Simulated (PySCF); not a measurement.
# Bi: excitation energies in aug-cc-pwCVDZ-PP with ECP60

Aim: the excitation energy of bismuth from differences of total energies, at each level of theory, and how far each lands from the tabulated value where there is one.

The numbers are computed with PySCF 2.14.0 (unrestricted determinants in a Gaussian basis, no spin-orbit coupling in the energies), except any that are marked as measured or tabulated.

## 1. The atom as given

* Element: bismuth (Z = 83)
* Basis: aug-cc-pwCVDZ-PP with ECP60MDF (6s5p4d1f, 48 functions)
* Hamiltonian: a scalar-relativistic core potential
* State 1: Bi: [Xe] 4f14 5d10 6s1 6p3 6d1, high-spin 6D determinant (an excited configuration)
* State 2: Bi: [Xe] 4f14 5d10 6s1 6p4, high-spin 4P determinant (an excited configuration)
* State 3: Bi: [Xe] 4f14 5d10 6s1 6p4, 6s spin antiparallel (an excited configuration)
* State 4: Bi: [Xe] 4f14 5d10 6s1 6p3 7s1, high-spin 6S determinant (an excited configuration)
* Needed too, but not shown: Bi [Xe] 4f14 5d10 6s2 6p3 (4S)
* Methods: UHF, LDA, PBE, PBE0, r2SCAN, wB97X-V, wB97X, HSE06, MN15, MP2
* Core shells frozen in the correlated runs: valence: 5s2 5p6 5d10; valence and next inner shell: nothing (for Bi)

Outer shells as boxes (Hund's rule):

Bi [Xe] 4f14 5d10 6s1 6p3 6d1
```
[Xe] core
4f [↑↓][↑↓][↑↓][↑↓][↑↓][↑↓][↑↓]
5d [↑↓][↑↓][↑↓][↑↓][↑↓]
6s [↑ ]
6p [↑ ][↑ ][↑ ]
6d [↑ ][  ][  ][  ][  ]
```

Bi [Xe] 4f14 5d10 6s1 6p4
```
[Xe] core
4f [↑↓][↑↓][↑↓][↑↓][↑↓][↑↓][↑↓]
5d [↑↓][↑↓][↑↓][↑↓][↑↓]
6s [↑ ]
6p [↑↓][↑ ][↑ ]
```

Bi [Xe] 4f14 5d10 6s1 6p3 7s1
```
[Xe] core
4f [↑↓][↑↓][↑↓][↑↓][↑↓][↑↓][↑↓]
5d [↑↓][↑↓][↑↓][↑↓][↑↓]
6s [↑ ]
6p [↑ ][↑ ][↑ ]
7s [↑ ]
```

The runs were made by one driver on top of PySCF. The scripts below sum up each run's settings (the driver also hands on starting orbitals that pick excited configurations, and frozen orbitals as a list rather than a count), and the logs come from the driver's own runs. The driver starts from symmetry-adapted Hartree-Fock orbitals, holds the occupation by maximum overlap and uses a logarithmic radial grid for functionals, so a plain start would take other cycles.

The integrals over 48 functions and the set-up took 0.21 s of CPU time.

## 2. Bi [Xe] 4f14 5d10 6s1 6p3 6d1

**UHF**

Input file input.py:

```python
from pyscf import gto, scf, dft, mp, cc
import basis_set_exchange as bse
txt = bse.get_basis("aug-cc-pwCVDZ-PP", elements=["Bi"], fmt="nwchem", header=False)
cut = txt.index("\nECP")
mol = gto.M(atom="Bi 0 0 0", charge=0, spin=5, symmetry="D2h",
            basis=gto.basis.parse(txt[:cut]),
            ecp={"Bi": gto.basis.parse_ecp(txt[cut:])})
mf = scf.UHF(mol)
mf.irrep_nelec = {'Ag': (4, 3), 'B1g': (2, 1), 'B2g': (1, 1), 'B3g': (1, 1), 'B1u': (2, 1), 'B2u': (2, 1), 'B3u': (2, 1)}
mf.kernel()
```

Output:

```text
damping factor = 0
level_shift factor = 0
DIIS = <class 'pyscf.scf.diis.CDIIS'>
diis_start_cycle = 1
diis_space = 10
diis_damp = 0
SCF conv_tol = 1e-09
SCF conv_tol_grad = None
number electrons alpha = 14  beta = 9
cycle= 1 E= -213.094791211048  delta_E= -5.82e-05  |g|= 0.00185  |ddm|= 0.0123
cycle= 2 E= -213.094794286859  delta_E= -3.08e-06  |g|= 0.000648  |ddm|= 0.00386
cycle= 3 E= -213.09479476908  delta_E= -4.82e-07  |g|= 0.000148  |ddm|= 0.00228
cycle= 4 E= -213.094794793759  delta_E= -2.47e-08  |g|= 1.48e-05  |ddm|= 0.000638
cycle= 5 E= -213.094794794  delta_E= -2.4e-10  |g|= 2.45e-06  |ddm|= 8.11e-05
converged SCF energy = -213.094794794  <S^2> = 8.7567776  2S+1 = 6.0022588
```

It used 0.25 s of CPU time after the integrals (shared host).

Orbital energies by shell (radii are means over both spins):

```csv
shell,electrons,mean orbital energy (eV),spread (eV),rms radius (bohr)
5s α,1,-186.01,0,0.900
5s β,1,-185.10,0,0.900
5p α,3,-120.00,0.031,1.02
5p β,3,-119.42,0.113,1.02
5d α,5,-39.844,0.183,1.31
5d β,5,-38.884,0.163,1.31
6s α,1,-25.078,0,2.35
6p α,3,-11.670,0.055,3.00
6d α,1,-1.105,0,4.68
```

⟨S²⟩ = 8.757, ⟨L²⟩ = 6.00.

Energies and moments cover only the electrons outside the core potential. Spin-orbit coupling is strong in this species (close to jj coupling), so the high-spin LS determinant is a model state, not a physical level.

**LDA**

input.py differs from the last one in:

```diff
@@ -7,3 +7,3 @@
             ecp={"Bi": gto.basis.parse_ecp(txt[cut:])})
-mf = scf.UHF(mol)
+mf = dft.UKS(mol, xc="LDA,VWN")
 mf.irrep_nelec = {'Ag': (4, 3), 'B1g': (2, 1), 'B2g': (1, 1), 'B3g': (1, 1), 'B1u': (2, 1), 'B2u': (2, 1), 'B3u': (2, 1)}
```

Output:

```text
damping factor = 0
level_shift factor = 0
DIIS = <class 'pyscf.scf.diis.CDIIS'>
diis_start_cycle = 1
diis_space = 10
diis_damp = 0
SCF conv_tol = 1e-09
SCF conv_tol_grad = None
number electrons alpha = 14  beta = 9
XC functionals = LDA,VWN
    P. A. M. Dirac.,  Math. Proc. Cambridge Philos. Soc. 26, 376 (1930)
    F. Bloch.,  Z. Phys. 57, 545 (1929)
    S. H. Vosko, L. Wilk, and M. Nusair.,  Can. J. Phys. 58, 1200 (1980)
cycle= 1 E= -213.729241019135  delta_E= -0.0144  |g|= 0.0647  |ddm|= 0.797
cycle= 2 E= -213.729540500012  delta_E= -0.000299  |g|= 0.0489  |ddm|= 0.184
cycle= 3 E= -213.730076921559  delta_E= -0.000536  |g|= 0.00231  |ddm|= 0.0978
cycle= 4 E= -213.730079807501  delta_E= -2.89e-06  |g|= 6.64e-05  |ddm|= 0.0108
cycle= 5 E= -213.730079809826  delta_E= -2.33e-09  |g|= 3.67e-06  |ddm|= 0.00025
cycle= 6 E= -213.730079809832  delta_E= -5.29e-12  |g|= 4.05e-07  |ddm|= 1.29e-05
converged SCF energy = -213.730079809832  <S^2> = 8.7515427  2S+1 = 6.0005142
```

It used 0.43 s of CPU time after the integrals (shared host).

Energies and moments cover only the electrons outside the core potential. Spin-orbit coupling is strong in this species (close to jj coupling), so the high-spin LS determinant is a model state, not a physical level. At LDA the highest occupied level has a positive energy, a sign that the basis describes that shell poorly.

**PBE**

input.py differs from the last one in:

```diff
@@ -7,3 +7,3 @@
             ecp={"Bi": gto.basis.parse_ecp(txt[cut:])})
-mf = dft.UKS(mol, xc="LDA,VWN")
+mf = dft.UKS(mol, xc="PBE")
 mf.irrep_nelec = {'Ag': (4, 3), 'B1g': (2, 1), 'B2g': (1, 1), 'B3g': (1, 1), 'B1u': (2, 1), 'B2u': (2, 1), 'B3u': (2, 1)}
```

Output:

```text
damping factor = 0
level_shift factor = 0
DIIS = <class 'pyscf.scf.diis.CDIIS'>
diis_start_cycle = 1
diis_space = 10
diis_damp = 0
SCF conv_tol = 1e-09
SCF conv_tol_grad = None
number electrons alpha = 14  beta = 9
XC functionals = PBE
    J. P. Perdew, K. Burke, and M. Ernzerhof.,  Phys. Rev. Lett. 77, 3865 (1996)
    J. P. Perdew, K. Burke, and M. Ernzerhof.,  Phys. Rev. Lett. 78, 1396 (1997)
    J. P. Perdew, K. Burke, and M. Ernzerhof.,  Phys. Rev. Lett. 77, 3865 (1996)
    J. P. Perdew, K. Burke, and M. Ernzerhof.,  Phys. Rev. Lett. 78, 1396 (1997)
cycle= 1 E= -214.059289517509  delta_E= -0.0113  |g|= 0.0171  |ddm|= 0.725
cycle= 2 E= -214.059335310635  delta_E= -4.58e-05  |g|= 0.0111  |ddm|= 0.0504
cycle= 3 E= -214.059360876029  delta_E= -2.56e-05  |g|= 0.00105  |ddm|= 0.0202
cycle= 4 E= -214.059361376276  delta_E= -5e-07  |g|= 0.000173  |ddm|= 0.00506
cycle= 5 E= -214.059361392219  delta_E= -1.59e-08  |g|= 3.15e-06  |ddm|= 0.000712
cycle= 6 E= -214.059361392223  delta_E= -4.38e-12  |g|= 3.64e-07  |ddm|= 1.06e-05
converged SCF energy = -214.059361392223  <S^2> = 8.7519298  2S+1 = 6.0006432
```

It used 0.86 s of CPU time after the integrals (shared host).

Energies and moments cover only the electrons outside the core potential. Spin-orbit coupling is strong in this species (close to jj coupling), so the high-spin LS determinant is a model state, not a physical level. At PBE the highest occupied level has a positive energy, a sign that the basis describes that shell poorly.

**PBE0**

input.py differs from the last one in:

```diff
@@ -7,3 +7,3 @@
             ecp={"Bi": gto.basis.parse_ecp(txt[cut:])})
-mf = dft.UKS(mol, xc="PBE")
+mf = dft.UKS(mol, xc="PBE0")
 mf.irrep_nelec = {'Ag': (4, 3), 'B1g': (2, 1), 'B2g': (1, 1), 'B3g': (1, 1), 'B1u': (2, 1), 'B2u': (2, 1), 'B3u': (2, 1)}
```

Output:

```text
damping factor = 0
level_shift factor = 0
DIIS = <class 'pyscf.scf.diis.CDIIS'>
diis_start_cycle = 1
diis_space = 10
diis_damp = 0
SCF conv_tol = 1e-09
SCF conv_tol_grad = None
number electrons alpha = 14  beta = 9
XC functionals = PBE0
    C. Adamo and V. Barone.,  J. Chem. Phys. 110, 6158 (1999)
    M. Ernzerhof and G. E. Scuseria.,  J. Chem. Phys. 110, 5029 (1999)
cycle= 1 E= -214.050245660174  delta_E= -0.0067  |g|= 0.011  |ddm|= 0.524
cycle= 2 E= -214.050297599413  delta_E= -5.19e-05  |g|= 0.00275  |ddm|= 0.0475
cycle= 3 E= -214.050299584366  delta_E= -1.98e-06  |g|= 0.00122  |ddm|= 0.00539
cycle= 4 E= -214.050299978771  delta_E= -3.94e-07  |g|= 0.000113  |ddm|= 0.0034
cycle= 5 E= -214.050299984125  delta_E= -5.35e-09  |g|= 7.26e-06  |ddm|= 0.00028
cycle= 6 E= -214.050299984179  delta_E= -5.39e-11  |g|= 5.83e-07  |ddm|= 5.52e-05
converged SCF energy = -214.050299984179  <S^2> = 8.7525939  2S+1 = 6.0008646
```

It used 1.1 s of CPU time after the integrals (shared host).

Energies and moments cover only the electrons outside the core potential. Spin-orbit coupling is strong in this species (close to jj coupling), so the high-spin LS determinant is a model state, not a physical level. At PBE0 the highest occupied level has a positive energy, a sign that the basis describes that shell poorly.

**r2SCAN**

input.py differs from the last one in:

```diff
@@ -7,3 +7,3 @@
             ecp={"Bi": gto.basis.parse_ecp(txt[cut:])})
-mf = dft.UKS(mol, xc="PBE0")
+mf = dft.UKS(mol, xc="R2SCAN")
 mf.irrep_nelec = {'Ag': (4, 3), 'B1g': (2, 1), 'B2g': (1, 1), 'B3g': (1, 1), 'B1u': (2, 1), 'B2u': (2, 1), 'B3u': (2, 1)}
```

Output:

```text
damping factor = 0
level_shift factor = 0
DIIS = <class 'pyscf.scf.diis.CDIIS'>
diis_start_cycle = 1
diis_space = 10
diis_damp = 0
SCF conv_tol = 1e-09
SCF conv_tol_grad = None
number electrons alpha = 14  beta = 9
XC functionals = R2SCAN
    J. W. Furness, A. D. Kaplan, J. Ning, J. P. Perdew, and J. Sun.,  J. Phys. Chem. Lett. 11, 8208-8215 (2020)
    J. W. Furness, A. D. Kaplan, J. Ning, J. P. Perdew, and J. Sun.,  J. Phys. Chem. Lett. 11, 9248-9248 (2020)
    J. W. Furness, A. D. Kaplan, J. Ning, J. P. Perdew, and J. Sun.,  J. Phys. Chem. Lett. 11, 8208-8215 (2020)
    J. W. Furness, A. D. Kaplan, J. Ning, J. P. Perdew, and J. Sun.,  J. Phys. Chem. Lett. 11, 9248-9248 (2020)
cycle= 1 E= -214.148084207262  delta_E= -0.00648  |g|= 0.00796  |ddm|= 0.551
cycle= 2 E= -214.148110529084  delta_E= -2.63e-05  |g|= 0.00658  |ddm|= 0.041
cycle= 3 E= -214.148122796816  delta_E= -1.23e-05  |g|= 0.000276  |ddm|= 0.0151
cycle= 4 E= -214.148122843549  delta_E= -4.67e-08  |g|= 9.46e-05  |ddm|= 0.00191
cycle= 5 E= -214.148122848349  delta_E= -4.8e-09  |g|= 2.49e-06  |ddm|= 0.000365
cycle= 6 E= -214.148122848353  delta_E= -3.27e-12  |g|= 2.86e-07  |ddm|= 1.12e-05
converged SCF energy = -214.148122848353  <S^2> = 8.754761  2S+1 = 6.0015868
```

CPU time 2 s on a shared host, the integrals not counted.

Energies and moments cover only the electrons outside the core potential. Spin-orbit coupling is strong in this species (close to jj coupling), so the high-spin LS determinant is a model state, not a physical level. At r2SCAN the highest occupied level has a positive energy, a sign that the basis describes that shell poorly.

**wB97X-V**

input.py differs from the last one in:

```diff
@@ -7,3 +7,3 @@
             ecp={"Bi": gto.basis.parse_ecp(txt[cut:])})
-mf = dft.UKS(mol, xc="R2SCAN")
+mf = dft.UKS(mol, xc="WB97X_V")
 mf.irrep_nelec = {'Ag': (4, 3), 'B1g': (2, 1), 'B2g': (1, 1), 'B3g': (1, 1), 'B1u': (2, 1), 'B2u': (2, 1), 'B3u': (2, 1)}
```

Output:

```text
damping factor = 0
level_shift factor = 0
DIIS = <class 'pyscf.scf.diis.CDIIS'>
diis_start_cycle = 1
diis_space = 10
diis_damp = 0
SCF conv_tol = 1e-09
SCF conv_tol_grad = None
number electrons alpha = 14  beta = 9
XC functionals = WB97X_V
    N. Mardirossian and M. Head-Gordon.,  Phys. Chem. Chem. Phys. 16, 9904-9924 (2014)
NLC functional = WB97X_V
cycle= 1 E= -213.996641849996  delta_E= -0.00609  |g|= 0.0161  |ddm|= 0.505
cycle= 2 E= -213.996783718158  delta_E= -0.000142  |g|= 0.00304  |ddm|= 0.0628
cycle= 3 E= -213.996790931589  delta_E= -7.21e-06  |g|= 0.00042  |ddm|= 0.0148
cycle= 4 E= -213.996791041585  delta_E= -1.1e-07  |g|= 0.000175  |ddm|= 0.00134
cycle= 5 E= -213.996791055233  delta_E= -1.36e-08  |g|= 2.03e-05  |ddm|= 0.000552
cycle= 6 E= -213.996791055929  delta_E= -6.96e-10  |g|= 1.49e-06  |ddm|= 0.000129
converged SCF energy = -213.996791055929  <S^2> = 8.7525211  2S+1 = 6.0008403
```

It used 1.5 s of CPU time after the integrals (shared host).

**wB97X**

input.py differs from the last one in:

```diff
@@ -7,3 +7,3 @@
             ecp={"Bi": gto.basis.parse_ecp(txt[cut:])})
-mf = dft.UKS(mol, xc="WB97X_V")
+mf = dft.UKS(mol, xc="WB97X")
 mf.irrep_nelec = {'Ag': (4, 3), 'B1g': (2, 1), 'B2g': (1, 1), 'B3g': (1, 1), 'B1u': (2, 1), 'B2u': (2, 1), 'B3u': (2, 1)}
```

Output:

```text
damping factor = 0
level_shift factor = 0
DIIS = <class 'pyscf.scf.diis.CDIIS'>
diis_start_cycle = 1
diis_space = 10
diis_damp = 0
SCF conv_tol = 1e-09
SCF conv_tol_grad = None
number electrons alpha = 14  beta = 9
XC functionals = WB97X
    J.-D. Chai and M. Head-Gordon.,  J. Chem. Phys. 128, 084106 (2008)
cycle= 1 E= -214.035709701701  delta_E= -0.0076  |g|= 0.0195  |ddm|= 0.576
cycle= 2 E= -214.035927478792  delta_E= -0.000218  |g|= 0.00621  |ddm|= 0.0581
cycle= 3 E= -214.035946308718  delta_E= -1.88e-05  |g|= 0.00245  |ddm|= 0.023
cycle= 4 E= -214.035948452816  delta_E= -2.14e-06  |g|= 0.000389  |ddm|= 0.00386
cycle= 5 E= -214.035948553969  delta_E= -1.01e-07  |g|= 2.86e-05  |ddm|= 0.00153
cycle= 6 E= -214.035948555605  delta_E= -1.64e-09  |g|= 5.1e-06  |ddm|= 0.000207
cycle= 7 E= -214.035948555664  delta_E= -5.86e-11  |g|= 3.51e-07  |ddm|= 4.32e-05
converged SCF energy = -214.035948555664  <S^2> = 8.7520796  2S+1 = 6.0006931
```

CPU time 1.1 s on a shared host, the integrals not counted.

**HSE06**

input.py differs from the last one in:

```diff
@@ -7,3 +7,3 @@
             ecp={"Bi": gto.basis.parse_ecp(txt[cut:])})
-mf = dft.UKS(mol, xc="WB97X")
+mf = dft.UKS(mol, xc="HSE06")
 mf.irrep_nelec = {'Ag': (4, 3), 'B1g': (2, 1), 'B2g': (1, 1), 'B3g': (1, 1), 'B1u': (2, 1), 'B2u': (2, 1), 'B3u': (2, 1)}
```

Output:

```text
damping factor = 0
level_shift factor = 0
DIIS = <class 'pyscf.scf.diis.CDIIS'>
diis_start_cycle = 1
diis_space = 10
diis_damp = 0
SCF conv_tol = 1e-09
SCF conv_tol_grad = None
number electrons alpha = 14  beta = 9
XC functionals = HSE06
    J. Heyd, G. E. Scuseria, and M. Ernzerhof.,  J. Chem. Phys. 118, 8207 (2003)
    J. Heyd, G. E. Scuseria, and M. Ernzerhof.,  J. Chem. Phys. 124, 219906 (2006)
    A. V. Krukau, O. A. Vydrov, A. F. Izmaylov, and G. E. Scuseria.,  J. Chem. Phys. 125, 224106 (2006)
cycle= 1 E= -214.044529537054  delta_E= -0.00669  |g|= 0.00991  |ddm|= 0.525
cycle= 2 E= -214.044568757026  delta_E= -3.92e-05  |g|= 0.0026  |ddm|= 0.044
cycle= 3 E= -214.044570145075  delta_E= -1.39e-06  |g|= 0.00106  |ddm|= 0.00458
cycle= 4 E= -214.044570424985  delta_E= -2.8e-07  |g|= 0.000128  |ddm|= 0.00295
cycle= 5 E= -214.044570431315  delta_E= -6.33e-09  |g|= 4.57e-06  |ddm|= 0.000379
cycle= 6 E= -214.044570431333  delta_E= -1.85e-11  |g|= 3.27e-07  |ddm|= 3.27e-05
converged SCF energy = -214.044570431333  <S^2> = 8.7523262  2S+1 = 6.0007754
```

It used 1.9 s of CPU time after the integrals (shared host).

Energies and moments cover only the electrons outside the core potential. Spin-orbit coupling is strong in this species (close to jj coupling), so the high-spin LS determinant is a model state, not a physical level. At HSE06 the highest occupied level has a positive energy, a sign that the basis describes that shell poorly.

**MN15**

input.py differs from the last one in:

```diff
@@ -7,3 +7,3 @@
             ecp={"Bi": gto.basis.parse_ecp(txt[cut:])})
-mf = dft.UKS(mol, xc="HSE06")
+mf = dft.UKS(mol, xc="MN15")
 mf.irrep_nelec = {'Ag': (4, 3), 'B1g': (2, 1), 'B2g': (1, 1), 'B3g': (1, 1), 'B1u': (2, 1), 'B2u': (2, 1), 'B3u': (2, 1)}
```

Output:

```text
damping factor = 0
level_shift factor = 0
DIIS = <class 'pyscf.scf.diis.CDIIS'>
diis_start_cycle = 1
diis_space = 10
diis_damp = 0
SCF conv_tol = 1e-09
SCF conv_tol_grad = None
number electrons alpha = 14  beta = 9
XC functionals = MN15
    H. S. Yu, X. He, S. L. Li, and D. G. Truhlar.,  Chem. Sci. 7, 5032-5051 (2016)
    H. S. Yu, X. He, S. L. Li, and D. G. Truhlar.,  Chem. Sci. 7, 5032-5051 (2016)
cycle= 1 E= -213.583567127833  delta_E= -0.0216  |g|= 0.112  |ddm|= 0.951
cycle= 2 E= -213.584820791849  delta_E= -0.00125  |g|= 0.0724  |ddm|= 0.36
cycle= 3 E= -213.585913034362  delta_E= -0.00109  |g|= 0.00282  |ddm|= 0.133
cycle= 4 E= -213.585915187308  delta_E= -2.15e-06  |g|= 0.000194  |ddm|= 0.0102
cycle= 5 E= -213.585915205128  delta_E= -1.78e-08  |g|= 1.2e-05  |ddm|= 0.000452
cycle= 6 E= -213.585915205312  delta_E= -1.84e-10  |g|= 1.93e-06  |ddm|= 5.53e-05
converged SCF energy = -213.585915205312  <S^2> = 8.7523461  2S+1 = 6.000782
```

CPU time 1.7 s on a shared host, the integrals not counted.

Energies and moments cover only the electrons outside the core potential. Spin-orbit coupling is strong in this species (close to jj coupling), so the high-spin LS determinant is a model state, not a physical level. At MN15 the highest occupied level has a positive energy, a sign that the basis describes that shell poorly.

## 3. Bi [Xe] 4f14 5d10 6s1 6p3 6d1, continued

**MP2 (valence)**

Edit input.py of step 2 so:

```diff
@@ -7,4 +7,5 @@
             ecp={"Bi": gto.basis.parse_ecp(txt[cut:])})
-mf = dft.UKS(mol, xc="MN15")
+mf = scf.UHF(mol)
 mf.irrep_nelec = {'Ag': (4, 3), 'B1g': (2, 1), 'B2g': (1, 1), 'B3g': (1, 1), 'B1u': (2, 1), 'B2u': (2, 1), 'B3u': (2, 1)}
 mf.kernel()
+mp.UMP2(mf, frozen=9).kernel()
```

The driver printed no log here.

CPU time 0.02 s on a shared host, the integrals not counted.

With 5 electrons correlated, the MP2 correlation energy is -0.01291 hartree (-0.01291 same spin, 0.00000 opposite spin); the SCS form gives -0.00430. Largest pairs of shells: 6p-6p -0.0076, 6s-6p -0.0025, 6p-6d -0.0024, 6s-6d -0.0004, 6s-6s 0.0000.

**MP2 (valence and next inner shell)**

input.py differs from the last one in:

```diff
@@ -10,2 +10,2 @@
 mf.kernel()
-mp.UMP2(mf, frozen=9).kernel()
+mp.UMP2(mf, frozen=0).kernel()
```

No log was kept for this step.

CPU time 0.09 s on a shared host, the integrals not counted.

With 23 electrons correlated, the MP2 correlation energy is -0.37976 hartree (-0.14983 same spin, -0.22994 opposite spin); the SCS form gives -0.32587. Largest pairs of shells: 5d-5d -0.2054, 5d-6p -0.0527, 5p-5d -0.0497, 5d-6s -0.0195, 5p-5p -0.0143.

Radial density 4πr²ρ of Bi at UHF, the electrons outside the core potential:

```csv
r (bohr),density,spin density
0.0185,2.23e-05,0.000
0.0311,5.37e-05,0.000
0.0523,0.000109,0.000
0.0880,0.000284,0.000
0.148,0.00227,0.000
0.249,0.0393,0.001
0.419,1.40,0.056
0.705,16.9,0.337
1.19,15.7,0.012
1.99,3.73,1.929
3.35,1.23,1.206
5.64,0.259,0.259
9.49,0.000736,0.001
```

[end of part 1 of 4]
